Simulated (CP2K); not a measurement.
# PM3 run of CH5BO2 (SMILES COBO)

What is the energy change on altering one bond length of CH5BO2 at PM3? 

The calculation is run with CP2K 2026.2.

2 further runs of the same task are left out: 2 set aside as unsound or not needed.

### Step 1. The molecule

CH5BO2: 9 atoms, total charge 0, spin state singlet. As SMILES, `COBO`. Geometry: relaxed at PBE0-D4/def2-TZVP. This is one conformer, not always the lowest.

Bond lengths: C1–O2 1.410 Å, O2–B3 1.356 Å, B3–O4 1.356 Å, C1–H5 1.094 Å, C1–H6 1.092 Å, C1–H7 1.092 Å, B3–H8 1.199 Å, O4–H9 0.962 Å. Some angles: C1–O2–B3 121.7°, O2–B3–O4 119.6°, O2–C1–H5 111.5°, O2–C1–H6 109.2°, O2–C1–H7 109.3°, O2–B3–H8 121.8°, O4–B3–H8 118.6°, B3–O4–H9 112.1°, H5–C1–H6 109.1°, H5–C1–H7 109.0°.

### Step 2. The energy at PM3

Input file molecule.xyz:

```xyz
9

C      0.281800     0.801900    -1.057400
O     -0.113500     0.454800     0.251000
B     -0.134900    -0.834100     0.671600
O     -0.524600    -1.118500     1.938500
H      0.568100    -0.079800    -1.637600
H      1.131400     1.486400    -1.006200
H     -0.544800     1.307500    -1.561700
H      0.183900    -1.738400    -0.047600
H     -0.758900    -0.326300     2.432200
```

Input file calc.inp:

```
&GLOBAL
  PROJECT calc
  RUN_TYPE ENERGY
  PRINT_LEVEL MEDIUM
&END GLOBAL
&FORCE_EVAL
  METHOD Quickstep
  &DFT
    CHARGE 0
    MULTIPLICITY 1
    &QS
      METHOD PM3
      EPS_DEFAULT 1.0E-10
      &SE
        &COULOMB
          CUTOFF [angstrom] 50
          RC_RANGE [angstrom] 0
        &END COULOMB
        &EXCHANGE
          CUTOFF [angstrom] 50
          RC_RANGE [angstrom] 0
        &END EXCHANGE
      &END SE
    &END QS
    &POISSON
      PERIODIC NONE
      POISSON_SOLVER ANALYTIC
    &END POISSON
    &SCF
      SCF_GUESS ATOMIC
      EPS_SCF 1.0E-06
      MAX_SCF 40
      &OT ON
        MINIMIZER DIIS
        PRECONDITIONER FULL_ALL
      &END OT
      &OUTER_SCF
        EPS_SCF 1.0E-06
        MAX_SCF 10
      &END OUTER_SCF
    &END SCF
    &PRINT
      &MOMENTS
        PERIODIC F
        REFERENCE COM
        MAX_MOMENT 1
      &END MOMENTS
      &MO_CUBES
        NLUMO 3
        NHOMO -1
        WRITE_CUBE F
      &END MO_CUBES
      &HIRSHFELD OFF
      &END HIRSHFELD
    &END PRINT
  &END DFT
  &SUBSYS
    &CELL
      ABC [angstrom] 9.9 11.2 12.1
      PERIODIC NONE
    &END CELL
    &TOPOLOGY
      COORD_FILE_NAME molecule.xyz
      COORD_FILE_FORMAT XYZ
      &CENTER_COORDINATES
      &END CENTER_COORDINATES
    &END TOPOLOGY
  &END SUBSYS
&END FORCE_EVAL
```

Started as:

```console
$ OMP_NUM_THREADS=1 cp2k.psmp -i calc.inp -o calc.out
```

The program printed:

```text
CP2K| version string:                                       CP2K version 2026.2
 CP2K| Input file name                                                  calc.inp

 GLOBAL| Basis set file name                                           BASIS_SET
 GLOBAL| Potential file name                                           POTENTIAL
 GLOBAL| Coordinate file name                                       molecule.xyz
 GLOBAL| Method name                                                        CP2K
 GLOBAL| Project name                                                       calc
 GLOBAL| Run type                                                         ENERGY
 GLOBAL| FFT library                                                       FFTW3
 GLOBAL| Diagonalization library                                       ScaLAPACK
 GLOBAL| Global print level                                               MEDIUM
 GLOBAL| Total number of message passing processes                             1
 GLOBAL| Number of threads for this process                                    1
 GLOBAL| CPU model name                     Intel(R) Xeon(R) Processor @ 2.70GHz

 CELL| Volume [angstrom^3]:                                          1341.648000
 CELL| Vector a [angstrom]:       9.900     0.000     0.000   |a| =     9.900000
 CELL| Vector b [angstrom]:       0.000    11.200     0.000   |b| =    11.200000
 CELL| Vector c [angstrom]:       0.000     0.000    12.100   |c| =    12.100000
 CELL| Angle (b,c), alpha [degree]:                                    90.000000
 CELL| Angle (a,c), beta  [degree]:                                    90.000000
 CELL| Angle (a,b), gamma [degree]:                                    90.000000
 CELL| Numerically orthorhombic:                                             YES
 CELL| Periodicity                                                          NONE

 GENERATE|  Preliminary Number of Bonds generated:                             0
 GENERATE|  Achieved consistency in connectivity generation.

                                   2008 - 2015

 SEMIEMPIRICAL|                             Coulomb Integral cutoff/taper values
 SEMIEMPIRICAL| Cutoff [a.u.]                                             94.486
 SEMIEMPIRICAL| Taper  [a.u.]                                             94.486
 SEMIEMPIRICAL| Range  [a.u.]                                              0.000

 SEMIEMPIRICAL|                            Exchange Integral cutoff/taper values
 SEMIEMPIRICAL| Cutoff [a.u.]                                             94.486
 SEMIEMPIRICAL| Taper  [a.u.]                                             94.486
 SEMIEMPIRICAL| Range  [a.u.]                                              0.000

 ATOMIC KIND INFORMATION

  1. Atomic kind: C                                     Number of atoms:       1

     Orbital Basis Set                                             Carbon_STO-6G

       Number of orbital shell sets:                                           2
       Number of orbital shells:                                               2
       Number of primitive Cartesian functions:                               12
       Number of Cartesian basis functions:                                    4
       Number of spherical basis functions:                                    4
       Norm type:                                                              2

     AE Potential information for                                         Carbon
       Gaussian exponent of the core charge distribution:               3.373250
       Electronic configuration (s p d ...):                       2   2   0   0

  2. Atomic kind: O                                     Number of atoms:       2

     Orbital Basis Set                                             Oxygen_STO-6G

       Number of orbital shell sets:                                           2
       Number of orbital shells:                                               2
       Number of primitive Cartesian functions:                               12
       Number of Cartesian basis functions:                                    4
       Number of spherical basis functions:                                    4
       Norm type:                                                              2

     AE Potential information for                                         Oxygen
       Gaussian exponent of the core charge distribution:               3.753049
       Electronic configuration (s p d ...):                       2   4   0   0

  3. Atomic kind: B                                     Number of atoms:       1

     Orbital Basis Set                                              Boron_STO-6G

       Number of orbital shell sets:                                           2
       Number of orbital shells:                                               2
       Number of primitive Cartesian functions:                               12
       Number of Cartesian basis functions:                                    4
       Number of spherical basis functions:                                    4
       Norm type:                                                              2

     AE Potential information for                                          Boron
       Gaussian exponent of the core charge distribution:               2.974420
       Electronic configuration (s p d ...):                       2   1   0   0

  4. Atomic kind: H                                     Number of atoms:       5

     Orbital Basis Set                                           Hydrogen_STO-6G

       Number of orbital shell sets:                                           1
       Number of orbital shells:                                               1
       Number of primitive Cartesian functions:                                6
       Number of Cartesian basis functions:                                    1
       Number of spherical basis functions:                                    1
       Norm type:                                                              2

     AE Potential information for                                       Hydrogen
       Gaussian exponent of the core charge distribution:              12.500000
       Electronic configuration (s p d ...):                       1   0   0   0

 MOLECULE KIND INFORMATION

 All atoms are their own molecule, skipping detailed information

 TOTAL NUMBERS AND MAXIMUM NUMBERS

  Total number of            - Atomic kinds:                                   4
                             - Atoms:                                          9
                             - Shell sets:                                    13
                             - Shells:                                        13
                             - Primitive Cartesian functions:                 78
                             - Cartesian basis functions:                     21
                             - Spherical basis functions:                     21

  Maximum angular momentum of the orbital basis functions:                     1

 MODULE QUICKSTEP: ATOMIC COORDINATES IN ANGSTROM

   Atom Kind Element         X             Y             Z       Z(eff)     Mass
      1    1 C     6      5.045550      6.527900      4.595300   4.0000  12.0107
      2    2 O     8      4.650250      6.180800      5.903700   6.0000  15.9994
      3    3 B     5      4.628850      4.891900      6.324300   3.0000  10.8110
      4    2 O     8      4.239150      4.607500      7.591200   6.0000  15.9994
      5    4 H     1      5.331850      5.646200      4.015100   1.0000   1.0079
      6    4 H     1      5.895150      7.212400      4.646500   1.0000   1.0079
      7    4 H     1      4.218950      7.033500      4.091000   1.0000   1.0079
      8    4 H     1      4.947650      3.987600      5.605100   1.0000   1.0079
      9    4 H     1      4.004850      5.399700      8.084900   1.0000   1.0079

 SCF PARAMETERS         Density guess:                                    ATOMIC
                        --------------------------------------------------------
                        max_scf:                                              40
                        max_scf_history:                                       0
                        max_diis:                                              4
                        --------------------------------------------------------
                        eps_scf:                                        1.00E-06
                        eps_scf_history:                                0.00E+00
                        eps_diis:                                       0.00E+00
                        eps_eigval:                                     1.00E-05
                        --------------------------------------------------------
                        level_shift [a.u.]:                             0.000000
                        --------------------------------------------------------
                        Outer loop SCF in use
                        No variables optimised in outer loop
                        eps_scf                                         1.00E-06
                        max_scf                                               10
                        No outer loop optimization
                        step_size                                       5.00E-01

 PW_GRID| Information for grid number                                          1
 PW_GRID| Cutoff [a.u.]                                                      1.0
 PW_GRID| spherical cutoff:                                                   NO
 PW_GRID|   Bounds   1             -4       4                Points:           9
 PW_GRID|   Bounds   2             -4       4                Points:           9
 PW_GRID|   Bounds   3             -6       5                Points:          12
 PW_GRID| Volume element (a.u.^3)   9.315         Volume (a.u.^3)      9053.8896
 PW_GRID| Grid span                                                    FULLSPACE

 POISSON| Solver                                                        ANALYTIC
 POISSON| Periodicity                                                       NONE

 Extrapolation method: initial_guess

 Number of electrons:                                                         24
 Number of occupied orbitals:                                                 12
 Number of molecular orbitals:                                                12

 Number of orbital functions:                                                 21
 Number of independent orbital functions:                                     21

 SCF WAVEFUNCTION OPTIMIZATION

  ----------------------------------- OT ---------------------------------------
  Minimizer      : DIIS                : direct inversion
                                         in the iterative subspace
                                         using   7 DIIS vectors
                                         safer DIIS on
  Preconditioner : FULL_ALL            : diagonalization, state selective
  Precond_solver : DEFAULT
  stepsize       :    0.15000000                  energy_gap     :    0.08000000
  eps_taylor     :   0.10000E-15                  max_taylor     :             4
  ----------------------------------- OT ---------------------------------------

  Step     Update method      Time    Convergence         Total energy    Change
  ------------------------------------------------------------------------------
     1 OT DIIS     0.15E+00    0.0     0.30571355       -25.9520735307 -2.60E+01
     2 OT DIIS     0.15E+00    0.0     0.22817641       -28.7307937885 -2.78E+00
     3 OT DIIS     0.15E+00    0.0     0.19380606       -29.6418474635 -9.11E-01
     4 OT DIIS     0.15E+00    0.0     0.17518027       -30.2472507997 -6.05E-01
     5 OT DIIS     0.15E+00    0.0     0.12327301       -30.5892577677 -3.42E-01
     6 OT DIIS     0.15E+00    0.0     0.11632789       -30.8162176887 -2.27E-01
[... 32 lines of this table left out ...]
    39 OT DIIS     0.15E+00    0.0     0.00031788       -30.9996240913 -1.96E-06
    40 OT DIIS     0.15E+00    0.0     0.00025971       -30.9996262029 -2.11E-06

  Leaving inner SCF loop after reaching    40 steps.

  Core-core repulsion energy [eV]:                           1494.12127136415006
  Core Hamiltonian energy [eV]:                             -1351.81538128490160
  Two-electron integral energy [eV]:                        -1971.69723619126194
  Electronic energy [eV]:                                   -2337.66399938053246

  Total energy [eV]:                                         -843.54272801638240

  Atomic reference energy [eV]:                               837.14799452528882
  Heat of formation [kcal/mol]:                              -147.46606922731704

  outer SCF iter =    1 RMS gradient =   0.26E-03 energy =        -30.9996262029

  ----------------------------------- OT ---------------------------------------
  Minimizer      : DIIS                : direct inversion
                                         in the iterative subspace
                                         using   7 DIIS vectors
                                         safer DIIS on
  Preconditioner : FULL_ALL            : diagonalization, state selective
  Precond_solver : DEFAULT
  stepsize       :    0.15000000                  energy_gap     :    0.08000000
  eps_taylor     :   0.10000E-15                  max_taylor     :             4
  ----------------------------------- OT ---------------------------------------

  Step     Update method      Time    Convergence         Total energy    Change
  ------------------------------------------------------------------------------
     1 OT DIIS     0.15E+00    0.0     0.00043403       -30.9996269737 -7.71E-07
     2 OT DIIS     0.15E+00    0.0     0.00026807       -30.9996327122 -5.74E-06
     3 OT DIIS     0.15E+00    0.0     0.00006268       -30.9996363963 -3.68E-06
     4 OT DIIS     0.15E+00    0.0     0.00001527       -30.9996366473 -2.51E-07
     5 OT DIIS     0.15E+00    0.0     0.00000306       -30.9996366620 -1.46E-08
     6 OT DIIS     0.15E+00    0.0     0.00000067       -30.9996366625 -5.78E-10

  *** SCF run converged in     6 steps ***

  Core-core repulsion energy [eV]:                           1494.12127136415006
  Core Hamiltonian energy [eV]:                             -1351.81168094488226
  Two-electron integral energy [eV]:                        -1971.70520611517168
  Electronic energy [eV]:                                   -2337.66428400246832

  Total energy [eV]:                                         -843.54301263831803

  Atomic reference energy [eV]:                               837.14799452528882
  Heat of formation [kcal/mol]:                              -147.47263276559954

  outer SCF iter =    2 RMS gradient =   0.67E-06 energy =        -30.9996366625
  outer SCF loop converged in   2 iterations or   46 steps

 POPULATION ANALYSIS

  # Atom   Element   Kind        Atomic population                    Net charge
       1      C         1                 3.889243                      0.110757
       2      O         2                 6.394166                     -0.394166
       4      O         2                 6.374412                     -0.374412
       3      B         3                 2.470405                      0.529595
       5      H         4                 0.982529                      0.017471
       6      H         4                 0.975782                      0.024218
       7      H         4                 0.976283                      0.023717
       8      H         4                 1.132699                     -0.132699
       9      H         4                 0.804481                      0.195519
 # Total charge                          24.000000                     -0.000000

 SE_DIPOLE| Dipole type                                             non-periodic
 SE_DIPOLE| Moment [a.u.]          -0.08535960      -0.44908810       0.38868809
 SE_DIPOLE| Moment [Debye]         -0.21696244      -1.14146797       0.98794649
 SE_DIPOLE| Derivative [a.u.]       0.00000000       0.00000000       0.00000000

 *** WARNING in qs_scf_post_se.F:140 :: Printing of MO cube files not ***
 *** implemented for Semi-Empirical method.                           ***

 ENERGY| Total FORCE_EVAL ( QS ) energy [hartree]            -30.999636662546116

 MEMORY| Estimated peak process memory [MiB]                                 187

 -------------------------------------------------------------------------------
 ----                             MULTIGRID INFO                            ----
 -------------------------------------------------------------------------------
 total grid count     :          1806              cutoff [a.u.]            1.00

 -------------------------------------------------------------------------------
 -                                                                             -
 -                                T I M I N G                                  -
 -                                                                             -
 -------------------------------------------------------------------------------
 SUBROUTINE                       CALLS  ASD         SELF TIME        TOTAL TIME
                                MAXIMUM       AVERAGE  MAXIMUM  AVERAGE  MAXIMUM
 CP2K                                 1  1.0    0.007    0.007    0.727    0.727
 qs_energies                          1  2.0    0.000    0.000    0.708    0.708
 scf_env_do_scf                       1  3.0    0.000    0.000    0.701    0.701
 scf_env_do_scf_inner_loop           46  4.0    0.006    0.006    0.679    0.679
 qs_scf_new_mos                      46  5.0    0.001    0.001    0.609    0.609
 qs_scf_loop_do_ot                   46  6.0    0.000    0.000    0.608    0.608
 ot_scf_mini                         46  7.0    0.001    0.001    0.580    0.580
 dbcsr_multiply_generic            1005 10.3    0.031    0.031    0.510    0.510
 ot_mini                             46  8.0    0.001    0.001    0.374    0.374
 qs_ot_get_derivative                46  9.0    0.000    0.000    0.295    0.295
 make_m2s                          2010 11.3    0.017    0.017    0.254    0.254
 qs_ot_get_derivative_diag           39 10.0    0.001    0.001    0.197    0.197
 qs_ot_get_p                         48  7.9    0.001    0.001    0.161    0.161
 make_images                       2010 12.3    0.031    0.031    0.160    0.160
 multiply_cannon                   1005 11.3    0.053    0.053    0.109    0.109
 -------------------------------------------------------------------------------

 -------------------------------------------------------------------------------
```

Wall time 2.1 s (1 thread of Intel Xeon at 2.70GHz, shared host); peak memory 0.18 GiB.

(Part 1 of 2 ends here.)
